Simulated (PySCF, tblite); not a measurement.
# C₃H₉O₄P: protonation, NMR shifts, electronic excitations

Wanted: protonation, NMR shifts, electronic excitations for C₃H₉O₄P (`COP(=O)(OC)OC`).

Programs: tblite 0.8.0 and PySCF 2.14.0, with routines of our own; each step states its level. All values are computed. Atoms count from 0.

### 1 The system as given

17 atoms, charge 0, multiplicity 1; geometry from: start built from the parent or by distance geometry.

### 2 Optimising the geometry with GFN2-xTB

Job settings and geometry (Å):

```
{"job": {"kind": "relax", "xc": "GFN2-xTB", "basis": "xTB"}, "charge": 0, "multiplicity": 1}
C      2.004200    -1.059100    -0.617400
O      0.827600    -0.664100    -1.361700
P     -0.230000     0.265400    -0.614200
O     -1.367900     0.749800    -1.518300
O     -0.721200    -0.593200     0.672700
C     -1.626200    -1.652000     0.393900
O      0.635300     1.457200     0.025600
C     -0.068500     2.495700     0.683800
H      2.545700    -1.805400    -1.194500
H      1.703300    -1.496400     0.354800
H      2.629900    -0.191700    -0.460700
H     -1.784700    -2.213700     1.329000
H     -2.585000    -1.251800     0.073900
H     -1.191800    -2.329100    -0.357500
H     -0.684000     3.056600    -0.051200
H      0.628200     3.173600     1.162900
H     -0.729000     2.082100     1.459000
```

The run is started by

```sh
> OMP_NUM_THREADS=1 python redox_run.py task.json out
```

The driver reads the jobs from task.json and runs them one after another.

The program printed:

```text
step      E/eV     max force
  0    -814.10273    3.938
  1    -814.23951    3.098
  2    -814.29358    0.641
  3    -814.30488    0.356
  4    -814.32790    0.397
  5    -814.33464    0.354
  6    -814.34354    0.108
  7    -814.34541    0.102
  8    -814.34692    0.090
  9    -814.34822    0.113
 10    -814.34947    0.084
 11    -814.35014    0.063
 12    -814.35056    0.055
 13    -814.35098    0.057
 14    -814.35150    0.065
 15    -814.35203    0.052
 16    -814.35257    0.069
 17    -814.35328    0.076
 18    -814.35435    0.114
 19    -814.35573    0.133
 20    -814.35714    0.110
 21    -814.35833    0.083
 22    -814.35939    0.111
 23    -814.36082    0.137
 24    -814.36260    0.139
 25    -814.36384    0.105
 26    -814.36465    0.065
 27    -814.36537    0.059
 28    -814.36583    0.054
 29    -814.36624    0.052
 30    -814.36670    0.056
 31    -814.36722    0.059
 32    -814.36786    0.068
 33    -814.36864    0.079
 34    -814.36964    0.093
 35    -814.37082    0.081
 36    -814.37204    0.114
 37    -814.37333    0.091
 38    -814.37447    0.047
 39    -814.37483    0.052
 40    -814.37526    0.054
 41    -814.37563    0.051
 42    -814.37595    0.040
 43    -814.37618    0.039
 44    -814.37637    0.033
 45    -814.37657    0.043
 46    -814.37678    0.039
 47    -814.37698    0.041
 48    -814.37719    0.036
 49    -814.37747    0.049
 50    -814.37793    0.077
 51    -814.37862    0.094
 52    -814.37948    0.086
 53    -814.38036    0.079
 54    -814.38112    0.068
 55    -814.38166    0.060
 56    -814.38196    0.044
 57    -814.38218    0.069
 58    -814.38245    0.045
 59    -814.38282    0.038
 60    -814.38317    0.047
 61    -814.38366    0.053
 62    -814.38407    0.054
 63    -814.38459    0.061
 64    -814.38505    0.050
 65    -814.38534    0.052
 66    -814.38551    0.049
 67    -814.38569    0.039
 68    -814.38588    0.031
 69    -814.38612    0.034
 70    -814.38637    0.034
 71    -814.38661    0.031
 72    -814.38677    0.032
 73    -814.38697    0.026
 74    -814.38710    0.017
 75    -814.38717    0.016
 76    -814.38722    0.014
 77    -814.38725    0.013
 78    -814.38728    0.014
 79    -814.38732    0.015
 80    -814.38735    0.015
 81    -814.38737    0.013
 82    -814.38739    0.012
 83    -814.38742    0.015
 84    -814.38746    0.021
 85    -814.38752    0.022
 86    -814.38757    0.018
 87    -814.38762    0.017
 88    -814.38766    0.021
 89    -814.38771    0.021
 90    -814.38777    0.022
 91    -814.38783    0.024
 92    -814.38790    0.024
 93    -814.38799    0.027
 94    -814.38814    0.035
 95    -814.38835    0.037
 96    -814.38854    0.027
 97    -814.38865    0.015
 98    -814.38870    0.016
 99    -814.38873    0.013
100    -814.38876    0.013
101    -814.38878    0.011
102    -814.38880    0.010
103    -814.38882    0.010
```

The steps of the relaxation: (not every step is listed)

| step | energy from step 0 (eV) | largest force (eV/Å) |
| --- | --- | --- |
| 0 | 0.0000 | 3.9384 |
| 1 | -0.1368 | 3.0984 |
| 2 | -0.1909 | 0.6408 |
| 3 | -0.2022 | 0.3563 |
| 4 | -0.2252 | 0.3968 |
| 5 | -0.2319 | 0.3538 |
| 6 | -0.2408 | 0.1079 |
| 7 | -0.2427 | 0.1024 |
| 8 | -0.2442 | 0.0903 |
| 17 | -0.2506 | 0.0758 |
| 26 | -0.2619 | 0.0649 |
| 35 | -0.2681 | 0.0814 |
| 44 | -0.2736 | 0.0334 |
| 53 | -0.2776 | 0.0794 |
| 62 | -0.2813 | 0.0539 |
| 71 | -0.2839 | 0.0312 |
| 80 | -0.2846 | 0.0153 |
| 89 | -0.2850 | 0.0207 |
| 98 | -0.2860 | 0.0162 |
| 99 | -0.2860 | 0.0132 |
| 100 | -0.2860 | 0.0132 |
| 101 | -0.2861 | 0.0110 |
| 102 | -0.2861 | 0.0103 |
| 103 | -0.2861 | 0.0102 |

Distances of close pairs at the start and the end, largest changes first:

| bond | before (Å) | after (Å) | change (Å) |
| --- | --- | --- | --- |
| P2–O3 | 1.532 | 1.457 | -0.075 |
| C0–O1 | 1.447 | 1.420 | -0.027 |
| C7–H14 | 1.111 | 1.091 | -0.019 |
| C0–H9 | 1.108 | 1.091 | -0.017 |
| C5–H11 | 1.102 | 1.090 | -0.013 |
| C5–H13 | 1.101 | 1.092 | -0.009 |
| C0–H10 | 1.081 | 1.090 | +0.009 |
| O1–P2 | 1.594 | 1.586 | -0.008 |

The final coordinates are the input of the step that follows.

### 3 Vibrational analysis with GFN2-xTB

Job settings and geometry (Å):

```
{"job": {"kind": "ir", "xc": "GFN2-xTB", "basis": "xTB"}, "charge": 0, "multiplicity": 1}
C      2.120909    -0.992203    -0.690268
O      0.979187    -0.530776    -1.397886
P     -0.180605     0.225832    -0.624546
O     -1.286867     0.644322    -1.474513
O     -0.614746    -0.745517     0.597010
C     -1.736421    -1.587810     0.398689
O      0.624036     1.366843     0.154438
C     -0.136119     2.397685     0.763417
H      2.608019    -1.724227    -1.333974
H      1.829498    -1.454728     0.253597
H      2.798770    -0.163055    -0.487803
H     -2.250476    -1.675263     1.355605
H     -2.402383    -1.153715    -0.348219
H     -1.410979    -2.573927     0.062119
H     -0.993679     2.654538     0.139220
H      0.523959     3.258492     0.866903
H     -0.486099     2.077568     1.746391
```

The program printed:

```text
mode    cm-1     km/mol
  1      49.9      3.63
  2      76.6      4.78
  3      92.5      3.32
  4     104.1      3.08
  5     116.2      0.28
  6     121.2      0.38
  7     161.8      3.69
  8     206.8      7.01
  9     219.7      5.60
 10     330.3      3.63
 11     342.2     28.74
 12     409.6     48.87
 13     471.1     34.13
 14     484.7     49.70
 15     707.8     86.07
 16     759.9    308.78
 17     797.0    305.72
 18    1061.8    233.06
 19    1065.4    232.89
 20    1088.3     33.87
 21    1124.1      2.77
 22    1127.7      3.82
 23    1131.3      2.52
 24    1138.2      3.10
 25    1142.4      5.31
 26    1143.2      3.08
 27    1284.3    340.37
 28    1392.4      3.64
 29    1397.4      2.98
 30    1402.1      3.76
 31    1453.9      5.22
 32    1459.4      6.10
 33    1463.3      7.66
 34    1471.5      8.78
 35    1471.8     10.41
 36    1473.2      2.46
 37    2966.0     25.13
 38    2968.0     22.01
 39    2973.9     16.28
 40    2976.6     17.59
 41    2981.0     11.23
 42    2988.0     20.97
 43    2996.3     16.92
 44    2999.9     14.02
 45    3000.4     14.46
ZPE 338.503  H(298)-E 370.190  G(298)-E 243.575 kJ/mol  S 424.67 J/(mol K)
```

Which atoms move in the most intense modes:

| cm⁻¹ | km/mol | atoms |
| --- | --- | --- |
| 410 | 48.9 | O3 27 %, O6 14 %, P2 14 %, C0 12 % |
| 485 | 49.7 | P2 25 %, O1 21 %, O6 17 %, O3 13 % |
| 708 | 86.1 | O4 43 %, P2 17 % |
| 760 | 308.8 | P2 43 %, O6 30 % |
| 797 | 305.7 | P2 47 %, O1 29 % |
| 1062 | 233.1 | O4 30 %, C5 26 %, O6 22 %, C7 18 % |
| 1065 | 232.9 | O1 41 %, C0 31 % |
| 1284 | 340.4 | O3 59 %, P2 38 % |

### 4 Optimising the geometry at PBE0-D3(BJ)/def2-SVP

The job, as its differences from that of step 3:

```diff
@@ -1,2 +1,2 @@
-{"job": {"kind": "ir", "xc": "GFN2-xTB", "basis": "xTB"}, "charge": 0, "multiplicity": 1}
+{"job": {"xc": "PBE0", "basis": "def2-SVP", "d3": "d3bj", "grid": 1, "kind": "geom"}, "charge": 0, "multiplicity": 1}
 C      2.120909    -0.992203    -0.690268
```

The program printed:

```text
step   0  E = -761.04159635  max force = 0.017441
step   1  E = -761.04326123  max force = 0.002814
step   2  E = -761.04338187  max force = 0.001560
step   3  E = -761.04342352  max force = 0.000506
step   4  E = -761.04343679  max force = 0.000778
step   5  E = -761.04346766  max force = 0.000751
step   6  E = -761.04346136  max force = 0.000899
step   7  E = -761.04346794  max force = 0.000426
optimisation converged
```

Wall time 1.7 min (1 thread of Arm Neoverse V1, shared host); peak memory 0.66 GiB.

Step by step:

| step | energy from step 0 (eV) | largest force component (eV/Å) |
| --- | --- | --- |
| 0 | 0.0000 | 0.8969 |
| 1 | -0.0453 | 0.1447 |
| 2 | -0.0486 | 0.0802 |
| 3 | -0.0497 | 0.0260 |
| 4 | -0.0501 | 0.0400 |
| 5 | -0.0509 | 0.0386 |
| 6 | -0.0507 | 0.0462 |
| 7 | -0.0509 | 0.0219 |

Distances of close pairs at the start and the end, largest changes first:

| bond | before (Å) | after (Å) | change (Å) |
| --- | --- | --- | --- |
| P2–O3 | 1.457 | 1.472 | +0.015 |
| C0–H9 | 1.091 | 1.102 | +0.011 |
| C0–H10 | 1.090 | 1.101 | +0.011 |
| C7–H16 | 1.091 | 1.102 | +0.010 |
| C5–H13 | 1.092 | 1.102 | +0.010 |
| C7–H14 | 1.091 | 1.101 | +0.010 |
| C5–H12 | 1.091 | 1.100 | +0.009 |
| O1–P2 | 1.586 | 1.595 | +0.009 |

The final coordinates are the input of the step that follows.

| at the end point | value |
| --- | --- |
| point group (found at 0.08 Å tolerance) | C1 |
| rotational constants (GHz, main isotopes) | 1.850, 1.774, 1.294 |
| dipole moment (D) | 3.45 |

### 5 Single point (C₃H₉O₄P): wB97X-D3(BJ)/def2-TZVP

Geometry: PBE0-D3(BJ)/def2-SVP.

Job settings and geometry (Å):

```
{"job": {"kind": "sp", "xc": "wB97X", "basis": "def2-TZVP", "d3": "d3bj", "grid": 2}, "charge": 0, "multiplicity": 1}
C      2.160511    -1.089785    -0.437414
O      1.143886    -0.587134    -1.285918
P     -0.091824     0.241917    -0.712053
O     -1.053886     0.685391    -1.734082
O     -0.730262    -0.676269     0.454391
C     -1.873935    -1.467770     0.176342
O      0.657579     1.362687     0.154381
C     -0.109117     2.366815     0.796586
H      2.779279    -1.767020    -1.040028
H      1.727817    -1.645911     0.409273
H      2.783312    -0.269604    -0.049297
H     -2.377697    -1.665623     1.131905
H     -2.556836    -0.938052    -0.504403
H     -1.583428    -2.426655    -0.282089
H     -0.865636     2.777918     0.110024
H      0.580896     3.165330     1.097931
H     -0.609567     1.959681     1.689560
```

The program printed:

```text
coarse grid: 14808 points
cycle   1  E = -762.1591412391  dE =  1.553e+00  |g| = 1.170e+00  |ddm| = 3.122e+00
cycle   2  E = -762.1234610769  dE =  3.568e-02  |g| = 1.319e+00  |ddm| = 1.324e+00
cycle   3  E = -762.4035408411  dE = -2.801e-01  |g| = 1.261e-01  |ddm| = 7.308e-01
cycle   4  E = -762.4056087809  dE = -2.068e-03  |g| = 6.836e-02  |ddm| = 9.462e-02
cycle   5  E = -762.4063935586  dE = -7.848e-04  |g| = 6.781e-03  |ddm| = 3.976e-02
cycle   6  E = -762.4064051030  dE = -1.154e-05  |g| = 2.106e-03  |ddm| = 8.232e-03
cycle   7  E = -762.4064061385  dE = -1.035e-06  |g| = 6.420e-04  |ddm| = 2.020e-03
final grid: 138736 points
cycle   8  E = -762.4100822154  dE = -6.109e-05  |g| = 7.820e-03  |ddm| = 2.976e-02
cycle   9  E = -762.4100828773  dE = -6.618e-07  |g| = 7.587e-03  |ddm| = 6.871e-03
cycle  10  E = -762.4100916967  dE = -8.819e-06  |g| = 4.593e-04  |ddm| = 3.323e-03
cycle  11  E = -762.4100917296  dE = -3.283e-08  |g| = 2.349e-04  |ddm| = 4.846e-04
cycle  12  E = -762.4100917402  dE = -1.068e-08  |g| = 5.320e-05  |ddm| = 1.503e-04
cycle  13  E = -762.4100917408  dE = -5.220e-10  |g| = 2.776e-05  |ddm| = 5.476e-05
converged SCF energy = -762.4100917408
```

It took 35 s on 1 thread of Arm Neoverse V1, shared host; peak memory 1.4 GiB.

### 6 Optimising the geometry with GFN2-xTB

This step treats C₃H₁₀O₄P+, `CO[P+](O)(OC)OC`.

Job settings and geometry (Å):

```
{"job": {"kind": "relax", "xc": "GFN2-xTB", "basis": "xTB"}, "charge": 1, "multiplicity": 1}
C      2.176800    -1.095900    -0.442700
O      1.133200    -0.578500    -1.308900
P     -0.074400     0.234300    -0.708900
O     -1.056400     0.700000    -1.754700
O     -0.733500    -0.680100     0.465700
C     -1.884900    -1.469500     0.167600
O      0.658000     1.368500     0.143400
C     -0.097700     2.375800     0.801600
H      2.788300    -1.773900    -1.041300
H      1.718500    -1.648600     0.414600
H      2.776400    -0.273600    -0.056200
H     -2.386100    -1.672300     1.131800
H     -2.568000    -0.935700    -0.487800
H     -1.576000    -2.428600    -0.291000
H     -0.873100     2.794800     0.110500
H      0.574500     3.167200     1.118900
H     -0.608400     1.965900     1.692600
H     -0.638200     1.493200    -2.102600
```

The program printed:

```text
step      E/eV     max force
  0    -815.99645    5.407
  1    -816.29826    1.786
  2    -816.35478    1.206
  3    -816.41457    0.471
  4    -816.42685    0.328
  5    -816.44670    0.277
  6    -816.45423    0.231
  7    -816.46196    0.203
  8    -816.46940    0.257
  9    -816.47895    0.332
 10    -816.48857    0.295
 11    -816.49868    0.233
 12    -816.50886    0.224
 13    -816.51809    0.178
 14    -816.52427    0.193
 15    -816.52818    0.232
 16    -816.53226    0.340
 17    -816.53767    0.208
 18    -816.54758    0.288
 19    -816.55321    0.263
 20    -816.55992    0.229
 21    -816.56772    0.165
 22    -816.57340    0.157
 23    -816.57651    0.123
 24    -816.57850    0.145
 25    -816.57967    0.264
 26    -816.58150    0.096
 27    -816.58287    0.125
 28    -816.58381    0.110
 29    -816.58446    0.073
 30    -816.58498    0.036
 31    -816.58522    0.027
 32    -816.58534    0.024
 33    -816.58542    0.023
 34    -816.58551    0.021
 35    -816.58563    0.028
 36    -816.58576    0.025
 37    -816.58589    0.026
 38    -816.58601    0.026
 39    -816.58617    0.044
 40    -816.58638    0.059
 41    -816.58664    0.064
 42    -816.58693    0.055
 43    -816.58722    0.044
 44    -816.58758    0.052
 45    -816.58805    0.071
 46    -816.58851    0.057
 47    -816.58878    0.030
 48    -816.58891    0.022
 49    -816.58899    0.020
 50    -816.58906    0.027
 51    -816.58910    0.015
 52    -816.58913    0.015
 53    -816.58916    0.017
 54    -816.58922    0.023
 55    -816.58931    0.025
 56    -816.58941    0.022
 57    -816.58950    0.021
 58    -816.58956    0.019
 59    -816.58961    0.020
 60    -816.58965    0.014
 61    -816.58968    0.009
```

Step by step: (not every step is listed)

| step | energy from step 0 (eV) | largest force (eV/Å) |
| --- | --- | --- |
| 0 | 0.0000 | 5.4073 |
| 1 | -0.3018 | 1.7861 |
| 2 | -0.3583 | 1.2059 |
| 3 | -0.4181 | 0.4709 |
| 4 | -0.4304 | 0.3282 |
| 5 | -0.4502 | 0.2774 |
| 6 | -0.4578 | 0.2312 |
| 7 | -0.4655 | 0.2031 |
| 8 | -0.4729 | 0.2568 |
| 12 | -0.5124 | 0.2238 |
| 16 | -0.5358 | 0.3400 |
| 20 | -0.5635 | 0.2290 |
| 24 | -0.5820 | 0.1445 |
| 28 | -0.5874 | 0.1099 |
| 32 | -0.5889 | 0.0235 |
| 36 | -0.5893 | 0.0249 |
| 40 | -0.5899 | 0.0592 |
| 44 | -0.5911 | 0.0522 |
| 48 | -0.5925 | 0.0225 |
| 52 | -0.5927 | 0.0151 |
| 56 | -0.5930 | 0.0217 |
| 57 | -0.5931 | 0.0213 |
| 58 | -0.5931 | 0.0192 |
| 59 | -0.5932 | 0.0199 |
| 60 | -0.5932 | 0.0136 |
| 61 | -0.5932 | 0.0088 |

Close pairs (by a distance rule), those that changed most:

| bond | before (Å) | after (Å) | change (Å) |
| --- | --- | --- | --- |
| P2–O4 | 1.628 | 1.551 | -0.077 |
| P2–O6 | 1.597 | 1.549 | -0.048 |
| P2–O3 | 1.508 | 1.555 | +0.046 |
| C7–H14 | 1.120 | 1.088 | -0.032 |
| C0–H9 | 1.118 | 1.089 | -0.029 |
| O1–P2 | 1.574 | 1.551 | -0.023 |
| O6–C7 | 1.421 | 1.442 | +0.021 |
| C5–H13 | 1.107 | 1.089 | -0.018 |

The next job starts from the end point, and lists it.

### 7 Infrared spectrum with GFN2-xTB

Job settings and geometry (Å):

```
{"job": {"kind": "ir", "xc": "GFN2-xTB", "basis": "xTB"}, "charge": 1, "multiplicity": 1}
C      2.156626    -1.090743    -0.445932
O      1.030403    -0.605958    -1.204101
P     -0.079539     0.288807    -0.592709
O     -0.987899     0.700512    -1.785303
O     -0.982772    -0.401995     0.462714
C     -1.918772    -1.449193     0.138243
O      0.615450     1.475640     0.118861
C     -0.081188     2.431885     0.943653
H      2.721742    -1.715002    -1.135563
H      1.823950    -1.678677     0.408214
H      2.766042    -0.255358    -0.107665
H     -2.376102    -1.731219     1.084578
H     -2.674941    -1.075755    -0.549148
H     -1.405420    -2.303147    -0.300815
H     -0.861081     2.932824     0.373197
H      0.674378     3.149548     1.257050
H     -0.511821     1.935630     1.810418
H     -0.580158     0.935343    -2.623040
```

The program printed:

```text
mode    cm-1     km/mol
  1      62.2      0.61
  2      68.9      0.08
  3      79.7      3.98
  4      83.2      1.22
  5      90.3      1.65
  6      98.5      7.36
  7     133.4      9.27
  8     158.3      4.26
  9     192.4      3.64
 10     275.4     78.84
 11     314.3      3.54
 12     352.8    128.69
 13     385.4     59.84
 14     444.9     29.08
 15     456.8     48.83
 16     716.8      3.26
 17     814.7    131.21
 18     851.2    127.32
 19     901.1    229.53
 20     944.9    327.10
 21    1061.4    365.21
 22    1067.4    374.18
 23    1072.0    122.25
 24    1099.3      2.73
 25    1100.4      7.66
 26    1102.5      3.39
 27    1111.1     14.90
 28    1116.8     35.70
 29    1117.8     29.80
 30    1380.7      6.80
 31    1383.2     19.03
 32    1384.1     18.14
 33    1432.7      5.34
 34    1433.4     29.79
 35    1433.8     27.84
 36    1440.0     19.88
 37    1441.0     38.59
 38    1444.3      0.98
 39    3001.5      4.98
 40    3003.9      4.78
 41    3007.8      5.52
 42    3016.2      0.49
 43    3016.7      3.51
 44    3019.2      1.84
 45    3026.4      0.97
 46    3028.2      0.85
 47    3028.3      0.87
 48    3534.8    150.86
ZPE 363.244  H(298)-E 397.346  G(298)-E 265.964 kJ/mol  S 440.66 J/(mol K)
```

The strongest bands and the atoms that carry them (share of the mass-weighted mode):

| cm⁻¹ | km/mol | atoms |
| --- | --- | --- |
| 353 | 128.7 | O3 29 %, H17 24 %, O6 11 %, O1 10 % |
| 815 | 131.2 | H17 50 %, O4 13 %, P2 12 % |
| 851 | 127.3 | P2 38 %, O6 17 %, C7 14 % |
| 901 | 229.5 | H17 33 %, P2 29 % |
| 945 | 327.1 | O3 51 %, P2 40 % |
| 1061 | 365.2 | O4 25 %, O6 18 %, O1 15 %, C5 13 % |
| 1067 | 374.2 | O1 32 %, O4 23 %, C0 15 %, C5 11 % |
| 3535 | 150.9 | H17 94 % |

### 8 Relaxing the molecule at PBE0-D3(BJ)/def2-SVP

This step treats C₃H₁₀O₄P+, `CO[P+](O)(OC)OC`.

The job, as its differences from that of step 7:

```diff
@@ -1,2 +1,2 @@
-{"job": {"kind": "ir", "xc": "GFN2-xTB", "basis": "xTB"}, "charge": 1, "multiplicity": 1}
+{"job": {"xc": "PBE0", "basis": "def2-SVP", "d3": "d3bj", "grid": 1, "kind": "geom"}, "charge": 1, "multiplicity": 1}
 C      2.156626    -1.090743    -0.445932
```

The program printed:

```text
step   0  E = -761.39604487  max force = 0.012867
step   1  E = -761.39747794  max force = 0.001681
step   2  E = -761.39753104  max force = 0.000207
step   3  E = -761.39754600  max force = 0.000523
step   4  E = -761.39755174  max force = 0.000340
optimisation converged
```

Run time: 69 s. Hardware: 1 thread of Arm Neoverse V1, shared host; peak memory 0.96 GiB.

The steps of the relaxation:

| step | energy from step 0 (eV) | largest force component (eV/Å) |
| --- | --- | --- |
| 0 | 0.0000 | 0.6616 |
| 1 | -0.0390 | 0.0864 |
| 2 | -0.0404 | 0.0106 |
| 3 | -0.0408 | 0.0269 |
| 4 | -0.0410 | 0.0175 |

Close pairs (by a distance rule), those that changed most:

| bond | before (Å) | after (Å) | change (Å) |
| --- | --- | --- | --- |
| P2–O3 | 1.555 | 1.569 | +0.014 |
| C7–H16 | 1.088 | 1.097 | +0.009 |
| C7–H14 | 1.088 | 1.098 | +0.009 |
| O3–H17 | 0.961 | 0.970 | +0.009 |
| C5–H12 | 1.088 | 1.097 | +0.009 |
| C0–H10 | 1.088 | 1.097 | +0.009 |
| C5–H13 | 1.089 | 1.098 | +0.009 |
| C0–H9 | 1.089 | 1.098 | +0.009 |

The end geometry stands in the next job.

| at the end point | value |
| --- | --- |
| point group (found at 0.08 Å tolerance) | C1 |
| rotational constants (GHz, main isotopes) | 1.741, 1.712, 1.228 |

### 9 Single point (C3H10O4P+, CO[P+](O)(OC)OC): wB97X-D3(BJ)/def2-TZVP

Geometry: PBE0-D3(BJ)/def2-SVP.

Job settings and geometry (Å):

```
{"job": {"kind": "sp", "xc": "wB97X", "basis": "def2-TZVP", "d3": "d3bj", "grid": 2}, "charge": 1, "multiplicity": 1}
C      2.248435    -1.036649    -0.473167
O      1.024295    -0.688711    -1.163070
P     -0.100627     0.228226    -0.607086
O     -1.019101     0.586226    -1.827106
O     -1.032593    -0.408538     0.460351
C     -2.036044    -1.423031     0.224052
O      0.594012     1.441109     0.067556
C     -0.038906     2.430099     0.912585
H      2.826822    -1.636176    -1.183099
H      2.015304    -1.628190     0.421604
H      2.793162    -0.122015    -0.207493
H     -2.467948    -1.645754     1.204884
H     -2.803955    -1.028694    -0.453301
H     -1.567202    -2.322198    -0.196380
H     -0.793668     2.982146     0.337461
H      0.762567     3.105117     1.229137
H     -0.491412     1.935533     1.781139
H     -0.590080     0.778124    -2.675871
```

The program printed:

```text
coarse grid: 15432 points
cycle   1  E = -762.5715088616  dE =  1.856e+00  |g| = 1.023e+00  |ddm| = 3.104e+00
cycle   2  E = -762.6156516257  dE = -4.414e-02  |g| = 9.751e-01  |ddm| = 1.024e+00
cycle   3  E = -762.7606975973  dE = -1.450e-01  |g| = 6.937e-02  |ddm| = 4.644e-01
cycle   4  E = -762.7615880014  dE = -8.904e-04  |g| = 2.106e-02  |ddm| = 5.902e-02
cycle   5  E = -762.7616894275  dE = -1.014e-04  |g| = 7.230e-03  |ddm| = 2.187e-02
cycle   6  E = -762.7616983999  dE = -8.972e-06  |g| = 2.820e-03  |ddm| = 5.688e-03
final grid: 144104 points
cycle   7  E = -762.7644127723  dE = -6.283e-05  |g| = 8.781e-03  |ddm| = 2.831e-02
cycle   8  E = -762.7644128996  dE = -1.273e-07  |g| = 8.904e-03  |ddm| = 7.320e-03
cycle   9  E = -762.7644251519  dE = -1.225e-05  |g| = 6.531e-04  |ddm| = 3.687e-03
cycle  10  E = -762.7644252217  dE = -6.971e-08  |g| = 2.812e-04  |ddm| = 5.331e-04
cycle  11  E = -762.7644252379  dE = -1.629e-08  |g| = 6.172e-05  |ddm| = 1.810e-04
cycle  12  E = -762.7644252387  dE = -7.449e-10  |g| = 2.326e-05  |ddm| = 4.720e-05
converged SCF energy = -762.7644252387
```

Wall time 36 s (1 thread of Arm Neoverse V1, shared host); peak memory 1.6 GiB.

(Part 1 of 4 ends here.)
